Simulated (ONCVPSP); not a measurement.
**An ONCV potential for Cm, from input to tests**

Do these settings give a usable potential? It is generated, then checked for transferability, scattering, ghosts and hardness.

The numbers are computed with ONCVPSP 4.0.1.1 (patched build) (PBE, scalar-relativistic, spin-unpolarised reference atom).

**1. The design**

Typed settings, in words:

```json
{
 "element": "curium (Cm, Z = 96)",
 "type": "optimised norm-conserving Vanderbilt (ONCV)",
 "frozen core": "[Xe] 4f14 5d10",
 "valence charge": "18",
 "reference configuration": "5f7 6s2 6p6 6d1 7s1.5 7p0.5",
 "partial waves": "6s+7s: rc 1.95 bohr, ncon 4, nbas 7, qcut 6.2 1/bohr, 2 projectors; 6p+7p: rc 2.75 bohr, ncon 3, nbas 7, qcut 4.8 1/bohr, 2 projectors; 6d: rc 3.05 bohr, ncon 4, nbas 9, qcut 6.2 1/bohr, 2 projectors, debl 3.2 Ha; 5f: rc 1.45 bohr, ncon 4, nbas 9, qcut 10.4 1/bohr, local",
 "local potential": "the f channel",
 "core correction": "Teter function, fcfact 4.25, rcfact 1.6"
}
```

An earlier all-electron run gives the scale for the radii.

All-electron outer shells of the reference configuration (PBE, scalar-relativistic, ld1.x):

```tsv
shell	level (eV)	outermost node (bohr)	outermost maximum (bohr)
5p	-248.30	0.38	0.65
5d	-121.85	0.40	0.73
6s	-56.87	0.72	1.23
6p	-26.76	0.82	1.49
5f	-7.60	0.40	0.91
7s	-5.03	1.60	3.23
6d	-2.62	0.98	2.22
7p	-1.48	2.05	4.70
```

**2. The generation run**

Contents of Cm.dat:

```
# ATOM AND REFERENCE CONFIGURATION
# atsym  z   nc   nv     iexc    psfile
  Cm 96.00   13    6        4      upf
#
#   n    l    f
    1    0    2.00
    2    0    2.00
    2    1    6.00
    3    0    2.00
    3    1    6.00
    3    2   10.00
    4    0    2.00
    4    1    6.00
    4    2   10.00
    4    3   14.00
    5    0    2.00
    5    1    6.00
    5    2   10.00
    5    3    7.00
    6    0    2.00
    6    1    6.00
    6    2    1.00
    7    0    1.50
    7    1    0.50
#
# PSEUDOPOTENTIAL AND OPTIMIZATION
# lmax
    3
#
#   l,   rc,      ep,       ncon, nbas, qcut
    0    1.95    0.00    4    7    6.20
    1    2.75    0.00    3    7    4.80
    2    3.05    0.00    4    9    6.20
    3    1.45    0.00    4    9   10.40
#
# LOCAL POTENTIAL
# lloc, lpopt,  rc(5),   dvloc0
    3    5    1.45    0.00
#
# VANDERBILT-KLEINMAN-BYLANDER PROJECTORs
# l, nproj, debl
    0    2    0.50
    1    2    0.90
    2    2    3.20
    3    0    3.00
#
# MODEL CORE CHARGE
# icmod, fcfact, rcfact
    3    4.25    1.60
#
# LOG DERIVATIVE ANALYSIS
# epsh1, epsh2, depsh
   -4.00    5.00    0.02
#
# OUTPUT GRID
# rlmax, drl
    6.00    0.01
#
# TEST CONFIGURATIONS
# ncnf
    4
# nvcnf
#   n    l    f
    6
    5    3    7.00
    6    0    2.00
    6    1    6.00
    6    2    1.00
    7    0    2.00
    7    1    0.00
#
    6
    5    3    7.00
    6    0    2.00
    6    1    6.00
    6    2    1.00
    7    0    1.00
    7    1    0.00
#
    6
    5    3    7.00
    6    0    2.00
    6    1    6.00
    6    2    1.00
    7    0    0.00
    7    1    0.00
#
    6
    5    3    6.00
    6    0    2.00
    6    1    6.00
    6    2    1.00
    7    0    2.00
    7    1    0.00
#
```

On the command line:

```sh
$ oncvpsp.x < Cm.dat > Cm.out
```

Output in Cm.out (without the consistency checks and plot data):

```text
ONCVPSP  (Optimized Norm-Conservinng Vanderbilt PSeudopotential)
scalar-relativistic version 4.0.1.1, modified

#   n    l    f        energy (Ha)
    1    0    2.00    -4.7401744E+03
    2    0    2.00    -9.0112576E+02
    2    1    6.00    -7.3591624E+02
    3    0    2.00    -2.3074866E+02
    3    1    6.00    -1.8539694E+02
    3    2   10.00    -1.4886219E+02
    4    0    2.00    -6.0384658E+01
    4    1    6.00    -4.5611351E+01
    4    2   10.00    -3.1715986E+01
    4    3   14.00    -1.7313211E+01
    5    0    2.00    -1.3785721E+01
    5    1    6.00    -9.1247661E+00
    5    2   10.00    -4.4778670E+00
    5    3    7.00    -2.7947914E-01
    6    0    2.00    -2.0899101E+00
    6    1    6.00    -9.8342860E-01
    6    2    1.00    -9.6411020E-02
    7    0    1.50    -1.8496950E-01
    7    1    0.50    -5.4429777E-02

Reference configufation results
  iterations    32
  all-electron total energy (Ha)   -3.12255921D+04

Begin loop to  construct optimized pseudo wave functions
and semi-local pseudopoentials for all angular momenta

Calculating optimized projector #   1

 for l=   0

    Fraction of norm inside rc  0.914989
    Optimizing pswf for qcut=   6.20 a_B^-1,  ecut=  19.23 Ha
    Residual kinetic energy error=  7.49D-06 Ha

    Energy error per electron        Cutoff
         Ha          eV             Ha
         0.01000     0.27211       11.53
         0.00100     0.02721       14.55
         0.00010     0.00272       16.80
         0.00001     0.00027       19.87

Calculating optimized projector #   2

 for l=   0

    Fraction of norm inside rc  0.051725
    Optimizing pswf for qcut=   6.20 a_B^-1,  ecut=  19.23 Ha
    Residual kinetic energy error=  6.26D-06 Ha

    Energy error per electron        Cutoff
         Ha          eV             Ha
         0.01000     0.27211        9.42
         0.00100     0.02721       13.35
         0.00010     0.00272       16.30
         0.00001     0.00027       19.17

Calculating optimized projector #   1

 for l=   1

    Fraction of norm inside rc  0.953129
    Optimizing pswf for qcut=   4.81 a_B^-1,  ecut=  11.55 Ha
    Residual kinetic energy error=  9.25D-08 Ha

    Energy error per electron        Cutoff
         Ha          eV             Ha
         0.01000     0.27211        4.60
         0.00100     0.02721        6.07
         0.00010     0.00272        7.22
         0.00001     0.00027        8.32

Calculating optimized projector #   2

 for l=   1

    Fraction of norm inside rc  0.039422
    Optimizing pswf for qcut=   4.81 a_B^-1,  ecut=  11.55 Ha
    Residual kinetic energy error=  1.74D-07 Ha

    Energy error per electron        Cutoff
         Ha          eV             Ha
         0.01000     0.27211        2.90
         0.00100     0.02721        4.52
         0.00010     0.00272        5.70
         0.00001     0.00027        7.02

   Wellstate for l =  2  n =  9
     eigenvalue =   3.1036
     asymptotic potential =   3.6036
     half-point radius =  4.7635

Calculating optimized projector #   1

 for l=   2

    Fraction of norm inside rc  0.577146
    Optimizing pswf for qcut=   6.20 a_B^-1,  ecut=  19.21 Ha
    Residual kinetic energy error=  6.60D-10 Ha

    Energy error per electron        Cutoff
         Ha          eV             Ha
         0.01000     0.27211        4.23
         0.00100     0.02721        6.06
         0.00010     0.00272        7.69
         0.00001     0.00027        9.20

Calculating optimized projector #   2

 for l=   2

    Fraction of norm inside rc  0.217909
    Optimizing pswf for qcut=   6.20 a_B^-1,  ecut=  19.21 Ha
    Residual kinetic energy error=  2.16D-07 Ha

    Energy error per electron        Cutoff
         Ha          eV             Ha
         0.01000     0.27211        6.41
         0.00100     0.02721       12.96
         0.00010     0.00272       15.72
         0.00001     0.00027       17.30

Calculating optimized projector #   1

 for l=   3

    Fraction of norm inside rc  0.727893
    Optimizing pswf for qcut=  10.41 a_B^-1,  ecut=  54.20 Ha
    Residual kinetic energy error=  7.25D-05 Ha

    Energy error per electron        Cutoff
         Ha          eV             Ha
         0.01000     0.27211       40.92
         0.00100     0.02721       47.56
         0.00010     0.00272       53.64
         0.00001     0.00027      151.92

Construct Vanderbilt / Kleinmman-Bylander projectors

B matrix Hermiticity error, ll=   0
   1   2    2.1889E-04

  Orthonormal projector coefficients  1.5441E+01  1.9427E+00

B matrix Hermiticity error, ll=   1
   1   2    5.0182E-05

  Orthonormal projector coefficients  1.0760E+01  5.6654E-01

B matrix Hermiticity error, ll=   2
   1   2    1.4351E-04

  Orthonormal projector coefficients  8.9180E+00  5.6230E-01

Model core correction analysis
  based on d2Exc/dn_idn_j

d2excae - all-electron derivatives

   -1.576311D-02   -1.538277D-02   -1.150401D-02   -4.094535D-03
   -2.053667D-03   -6.105139D-04
   -1.538260D-02   -2.234927D-02   -1.769460D-02   -4.626635D-03
   -1.426432D-03   -6.495390D-04
   -1.150381D-02   -1.769454D-02   -1.995250D-02   -9.584709D-03
   -3.399977D-03   -7.422236D-04
   -4.094363D-03   -4.626483D-03   -9.584521D-03   -1.695799D-02
   -1.735194D-02   -9.697577D-03
   -2.053334D-03   -1.426157D-03   -3.399078D-03   -1.735001D-02
   -2.406171D-02   -1.639322D-02
   -6.102332D-04   -6.495198D-04   -7.417879D-04   -9.691252D-03
   -1.638708D-02   -2.589402D-02

d2excps - pseudofunction derivatives with no core correction

   -2.916232D-02   -2.378684D-02   -1.720381D-02   -4.814881D-03
   -2.817945D-03   -9.232262D-04
   -2.378693D-02   -2.564187D-02   -1.986413D-02   -5.517171D-03
   -1.672667D-03   -7.349661D-04
   -1.720391D-02   -1.986427D-02   -1.955406D-02   -9.631529D-03
   -3.690220D-03   -7.546764D-04
   -4.814717D-03   -5.517059D-03   -9.631317D-03   -1.701107D-02
   -1.743980D-02   -9.710504D-03
   -2.817655D-03   -1.672397D-03   -3.689309D-03   -1.743788D-02
   -2.413747D-02   -1.641303D-02
   -9.229640D-04   -7.349566D-04   -7.542396D-04   -9.704181D-03
   -1.640689D-02   -2.589626D-02

rms 2nd derivative error    3.376862E-03

rmatch, rhocmatch    1.0327   11.1949

Teter function model core charge with specified parameters

d2excps - pseudofunction derivatives with core correction

   -1.667550D-02   -1.473638D-02   -1.156189D-02   -4.104189D-03
   -2.133990D-03   -6.254101D-04
   -1.473635D-02   -1.677183D-02   -1.398989D-02   -4.581348D-03
   -1.241153D-03   -4.601799D-04
   -1.156182D-02   -1.398985D-02   -1.521048D-02   -8.663408D-03
   -3.417809D-03   -5.813409D-04
   -4.104052D-03   -4.581215D-03   -8.663196D-03   -1.653720D-02
   -1.729923D-02   -9.683572D-03
   -2.133658D-03   -1.240879D-03   -3.416900D-03   -1.729727D-02
   -2.399100D-02   -1.639111D-02
   -6.251285D-04   -4.601494D-04   -5.808995D-04   -9.677251D-03
   -1.638496D-02   -2.588433D-02

rms 2nd derivative error    1.534918E-03

Pseudoatom total energy  -97.463534

Diagnostic tests using Vanderbilt-Kleinman-Bylander pseudopotentials
  1 or more projectors used as specified by nproj input data

   l    rcore       rmatch      e in        delta e   norm test  slope test

   0   1.9586886   2.0181586  -2.0899101   0.0000023   1.0001738   1.0001729
   0   1.9586886   2.0181586  -0.1849695   0.0000033   1.0000453   1.0000367

   1   2.7545477   2.8381817  -0.9834286   0.0000025   1.0001987   1.0001986
   1   2.7545477   2.8381817  -0.0544298   0.0000011   1.0000305   1.0000128

   2   3.0677075   3.1608498  -0.0964110  -0.0000000   1.0000147   1.0000164
   2   3.0677075   3.1608498   3.1035890   0.0000012   1.0002334   1.0002334

   3   1.4523335   1.4964295  -0.2794791   0.0000045   1.0000035   0.9999945

 Testing for bound ghosts
   n   l    E NL Schr. Eq   E Basis Diag.   E Cutoff

       0                       -8.646061     49.56  WARNING - GHOST(-)
   1   0       -2.089908       -2.089494     49.56
   2   0       -0.184966       -0.141440     49.56

       1                       -1.297312     29.61  WARNING - GHOST(-)
   2   1       -0.983426       -0.982207     29.61
   3   1       -0.054429       -0.025644     29.61

   3   2       -0.096411       -0.095228     47.06

 Testing for highly-localized positive-energy ghosts
       l    <radius>/rc     E Basis Diag.   E Cutoff

       2        0.234443        3.674623     47.06  WARNING - GHOST(+)

Test configuration 0

   n   l     f        eae           eps        diff
   1   0  2.0000-4740.17442138
   2   0  2.0000 -901.12575604
   2   1  6.0000 -735.91623601
   3   0  2.0000 -230.74865854
   3   1  6.0000 -185.39693534
   3   2 10.0000 -148.86219141
   4   0  2.0000  -60.38465816
   4   1  6.0000  -45.61135088
   4   2 10.0000  -31.71598575
   4   3 14.0000  -17.31321146
   5   0  2.0000  -13.78572105
   5   1  6.0000   -9.12476610
   5   2 10.0000   -4.47786703
   5   3  7.0000   -0.27947914   -0.27947462    4.52D-06
   6   0  2.0000   -2.08991010   -2.08990780    2.30D-06
   6   1  6.0000   -0.98342860   -0.98342606    2.54D-06
   6   2  1.0000   -0.09641102   -0.09641105   -2.58D-08
   7   0  1.5000   -0.18496950   -0.18496615    3.35D-06
   7   1  0.5000   -0.05442978   -0.05442864    1.13D-06

    Total energies and differences
      AE_ref= -3.12255921D+04  AE_tst= -3.12255921D+04  dif=  0.00D+00
      PS_ref= -9.74635343D+01  PS_tst= -9.74635343D+01  dif= -8.53D-14
      PSP excitation error=  8.53D-14

Test configuration 1

   n   l     f        eae           eps        diff
   1   0  2.0000-4740.14456048
   2   0  2.0000 -901.09617575
   2   1  6.0000 -735.88666350
   3   0  2.0000 -230.71916130
   3   1  6.0000 -185.36743884
   3   2 10.0000 -148.83270103
   4   0  2.0000  -60.35510509
   4   1  6.0000  -45.58179679
   4   2 10.0000  -31.68643659
   4   3 14.0000  -17.28367390
   5   0  2.0000  -13.75614870
   5   1  6.0000   -9.09517914
   5   2 10.0000   -4.44826456
   5   3  7.0000   -0.24988151   -0.24995014   -6.86D-05
   6   0  2.0000   -2.05989006   -2.06000830   -1.18D-04
   6   1  6.0000   -0.95364642   -0.95382415   -1.78D-04
   6   2  1.0000   -0.07374954   -0.07375671   -7.18D-06
   7   0  2.0000   -0.16635620   -0.16633534    2.09D-05

    Total energies and differences
      AE_ref= -3.12255921D+04  AE_tst= -3.12256561D+04  dif= -6.39D-02
      PS_ref= -9.74635343D+01  PS_tst= -9.75274917D+01  dif= -6.40D-02
      PSP excitation error=  2.89D-05

Test configuration 2

   n   l     f        eae           eps        diff
   1   0  2.0000-4740.38169311
   2   0  2.0000 -901.33230017
   2   1  6.0000 -736.12279464
   3   0  2.0000 -230.95495246
   3   1  6.0000 -185.60323064
   3   2 10.0000 -149.06846491
   4   0  2.0000  -60.59098764
   4   1  6.0000  -45.81767896
   4   2 10.0000  -31.92229946
   4   3 14.0000  -17.51950372
   5   0  2.0000  -13.99198447
   5   1  6.0000   -9.33104959
   5   2 10.0000   -4.68413929
   5   3  7.0000   -0.48560175   -0.48596724   -3.65D-04
   6   0  2.0000   -2.29636862   -2.29643419   -6.56D-05
   6   1  6.0000   -1.18986085   -1.18972073    1.40D-04
   6   2  1.0000   -0.28776700   -0.28763416    1.33D-04
   7   0  1.0000   -0.36333840   -0.36336915   -3.08D-05

    Total energies and differences
      AE_ref= -3.12255921D+04  AE_tst= -3.12253936D+04  dif=  1.99D-01
      PS_ref= -9.74635343D+01  PS_tst= -9.72648727D+01  dif=  1.99D-01
      PSP excitation error= -1.29D-04

Test configuration 3

   n   l     f        eae           eps        diff
   1   0  2.0000-4740.65808961
   2   0  2.0000 -901.60723908
   2   1  6.0000 -736.39774501
   3   0  2.0000 -231.22917734
   3   1  6.0000 -185.87745222
   3   2 10.0000 -149.34267322
   4   0  2.0000  -60.86531688
   4   1  6.0000  -46.09200579
   4   2 10.0000  -32.19659781
   4   3 14.0000  -17.79373307
   5   0  2.0000  -14.26617465
   5   1  6.0000   -9.60530148
   5   2 10.0000   -4.95844782
   5   3  7.0000   -0.75912381   -0.75966103   -5.37D-04
   6   0  2.0000   -2.57127841   -2.57126383    1.46D-05
   6   1  6.0000   -1.46269050   -1.46223645    4.54D-04
   6   2  1.0000   -0.53375787   -0.53360402    1.54D-04

    Total energies and differences
      AE_ref= -3.12255921D+04  AE_tst= -3.12249220D+04  dif=  6.70D-01
      PS_ref= -9.74635343D+01  PS_tst= -9.67929554D+01  dif=  6.71D-01
      PSP excitation error= -4.82D-04

Test configuration 4

   n   l     f        eae           eps        diff
   1   0  2.0000-4740.62181146
   2   0  2.0000 -901.58412135
   2   1  6.0000 -736.37401751
   3   0  2.0000 -231.21916865
   3   1  6.0000 -185.86742320
   3   2 10.0000 -149.33225086
   4   0  2.0000  -60.85249073
   4   1  6.0000  -46.07863153
   4   2 10.0000  -32.18321743
   4   3 14.0000  -17.78180797
   5   0  2.0000  -14.24863014
   5   1  6.0000   -9.58288755
   5   2 10.0000   -4.92641769
   5   3  6.0000   -0.68528516   -0.68955279   -4.27D-03
   6   0  2.0000   -2.47721925   -2.47989804   -2.68D-03
   6   1  6.0000   -1.33427892   -1.33895755   -4.68D-03
   6   2  1.0000   -0.36381262   -0.36164566    2.17D-03
   7   0  2.0000   -0.41031768   -0.41048956   -1.72D-04

    Total energies and differences
      AE_ref= -3.12255921D+04  AE_tst= -3.12251945D+04  dif=  3.98D-01
      PS_ref= -9.74635343D+01  PS_tst= -9.70655703D+01  dif=  3.98D-01
      PSP excitation error= -3.18D-04
```

Run time: 9.3 s. Hardware: 1 thread of Neoverse-N1, shared host.

Partial waves on a coarse radial grid (AE all-electron, PS pseudo):

```
r (bohr)    6p AE   6p PS
   0.152  -0.0449  0.0239
   0.305   0.2333  0.0940
   0.458  -0.3452  0.2025
   0.610  -0.4583  0.3354
   0.762  -0.1483  0.4766
   0.915   0.2624  0.6101
   1.068   0.5945  0.7207
   1.220   0.8013  0.7988
   1.372   0.8982  0.8408
   1.525   0.9137  0.8469
   1.678   0.8757  0.8211
   1.830   0.8073  0.7707
   1.982   0.7242  0.7034
   2.135   0.6364  0.6266
   2.288   0.5510  0.5473
   2.440   0.4723  0.4713
   2.592   0.4013  0.4012
   2.745   0.3384  0.3383
   2.898   0.2838  0.2838
   3.050   0.2373  0.2372
   3.202   0.1977  0.1977
   3.355   0.1641  0.1641
   3.508   0.1359  0.1358
   3.660   0.1124  0.1124
   3.812   0.0928  0.0928
   3.965   0.0764  0.0764
```

Densities times 4π (e/bohr³); a dash where the program caps the true core:

```
r (bohr)  pseudo valence  true core  model core
   0.152          0.2483          –       46.32
   0.458           5.078          –       37.25
   0.762           14.26      55.21       23.94
   1.068           10.38      8.906       11.95
   1.372           5.553      1.155       4.495
   1.678           2.794     0.1431        1.16
   1.982           1.339     0.0181      0.1737
   2.288          0.6421   0.002303    0.007377
   2.592          0.3294  0.0003027   0.0005132
   2.898          0.1871  3.996e-05   0.0007108
   3.202          0.1183  5.403e-06   3.134e-05
   3.508          0.0803  7.581e-07   3.647e-05
   3.812         0.05696      1e-07   2.584e-05
```

**3. The configuration tests of the same run**

Energies count from the reference configuration 5f7 6s2 6p6 6d1 7s1.5 7p0.5; the error is all-electron less pseudo.

```tsv
valence configuration	charge	ΔE all-electron (eV)	error AE − PS (meV)
5f7 6s2 6p6 6d1 7s2 7p0	0	-1.740	+0.8
5f7 6s2 6p6 6d1 7s1 7p0	+1	5.402	-3.5
5f7 6s2 6p6 6d1 7s0 7p0	+2	18.234	-13
5f6 6s2 6p6 6d1 7s2 7p0	+1	10.820	-8.7
```

**4. Scattering by logarithmic derivatives**

Taken from the files of the generation run. The phase is arctan(r·R′/R) of the radial function R, unwrapped, with energies in Ha. A pole is an energy at which the radial function vanishes at the test radius. The pseudo phase is shifted by a multiple of π to meet the all-electron one at the reference energy. Levels narrower than the energy grid can be missing from the poles. The last column is the largest difference on the grid between −0.5 and +0.5 Ha.

| channel | radius (bohr) | reference (Ha) | poles AE | poles PS | window around the reference with phases within 0.05 rad (Ha) | largest difference near zero (rad) |
| --- | --- | --- | --- | --- | --- | --- |
| s | 1.98 | -0.18 | -1.58 | -1.58 | the whole range | 0.000 |
| p | 2.79 | -0.05 | -0.84, 2.51 | -1.28, -0.84, 2.47 | -1.3 to 3.7 | 0.000 |
| d | 3.10 | -0.10 | 0.29, 2.96 | 0.29, 2.96, 3.68 | below 3.6 | 0.001 |
| f | 1.47 | -0.28 | 0.90 | 0.97 | below 2.3 | 0.005 |

Phases (rad) along the scan:

| E (Ha) | f AE | f PS | d AE | d PS |
| --- | --- | --- | --- | --- |
| -3.98 | 1.229 | 1.238 | 1.440 | 1.440 |
| -3.50 | 1.190 | 1.201 | 1.429 | 1.429 |
| -3.02 | 1.136 | 1.149 | 1.416 | 1.416 |
| -2.54 | 1.054 | 1.071 | 1.399 | 1.399 |
| -2.06 | 0.914 | 0.937 | 1.374 | 1.374 |
| -1.58 | 0.631 | 0.664 | 1.335 | 1.335 |
| -1.10 | -0.012 | 0.021 | 1.261 | 1.261 |
| -0.62 | -0.829 | -0.824 | 1.035 | 1.034 |
| -0.14 | -1.245 | -1.245 | -0.903 | -0.903 |
| 0.34 | -1.441 | -1.436 | -1.600 | -1.601 |
| 0.82 | -1.556 | -1.545 | -1.879 | -1.882 |
| 1.30 | -1.640 | -1.620 | -3.304 | -3.334 |
| 1.78 | -1.711 | -1.681 | -4.435 | -4.439 |
| 2.26 | -1.783 | -1.737 | -4.607 | -4.609 |
| 2.74 | -1.867 | -1.795 | -4.685 | -4.685 |
| 3.22 | -1.977 | -1.861 | -4.742 | -4.742 |
| 3.70 | -2.146 | -1.944 | -4.807 | -7.905 |
| 4.18 | -2.441 | -2.059 | -4.934 | -8.049 |
| 4.66 | -2.968 | -2.239 | -5.758 | -8.573 |

**5. Convergence and ghost test**

Read off the output, the cutoffs (Ha) at which the residual kinetic energy of the hardest occupied pseudo-wave falls to 1 and 0.1 mHa per electron: 48 Ha and 54 Ha.

The program's own ghost test: GHOST(-) flagged for s at -235.3 eV, p at -35.3 eV; GHOST(+) flagged for d at 100.0 eV.

Cutoff (Ha) at which the first wave of each channel reaches a given error (Ha per electron):

```
  error     s    p    d      f
1.0e-02  11.5  4.6  4.2   40.9
3.2e-03  13.1  5.3  5.1   44.5
1.0e-03  14.5  6.1  6.1   47.6
3.2e-04  15.8  6.6  6.9   50.3
1.0e-04  16.8  7.2  7.7   53.6
3.2e-05  17.8  7.8  8.5   82.2
1.0e-05  19.9  8.3  9.2  151.9
```

**6. Outcome**

```
                                                quantity                                 value
  cutoffs for 1 and 0.1 mHa per electron, occupied waves                       48 Ha and 54 Ha
                                            bound ghosts       s at -235.27 eV, p at -35.30 eV
                                          GHOST(+) flags                           d at 100 eV
                            largest test error (AE − PS)  -13 meV, for 5f7 6s2 6p6 6d1 7s0 7p0
largest phase difference near zero energy, channels read                             0.005 rad
 rms error of d²Exc/dn², without and with the model core                     3.38 and 1.53 mHa
```

**Reading.** A bound ghost (s, p) makes it unfit for use: electrons can fall into a state that the atom doesn't have. The worst unpolarised test, 5f7 6s2 6p6 6d1 7s0 7p0, is off by 13 meV on 18.2 eV; by total energies transferability rates as good. Atomic tests can pass in spite of a ghost, since they solve only for the levels asked. By its cutoff, 48 Ha for the looser tolerance, it is hard. At the looser tolerance the 5f wave is the slowest; 6s needs 15 Ha. Near zero energy the phases of the channels with partial waves agree within 0.005 rad. The program also flags highly localised states, GHOST(+) (d). All of this concerns the isolated atom, not yet a solid.
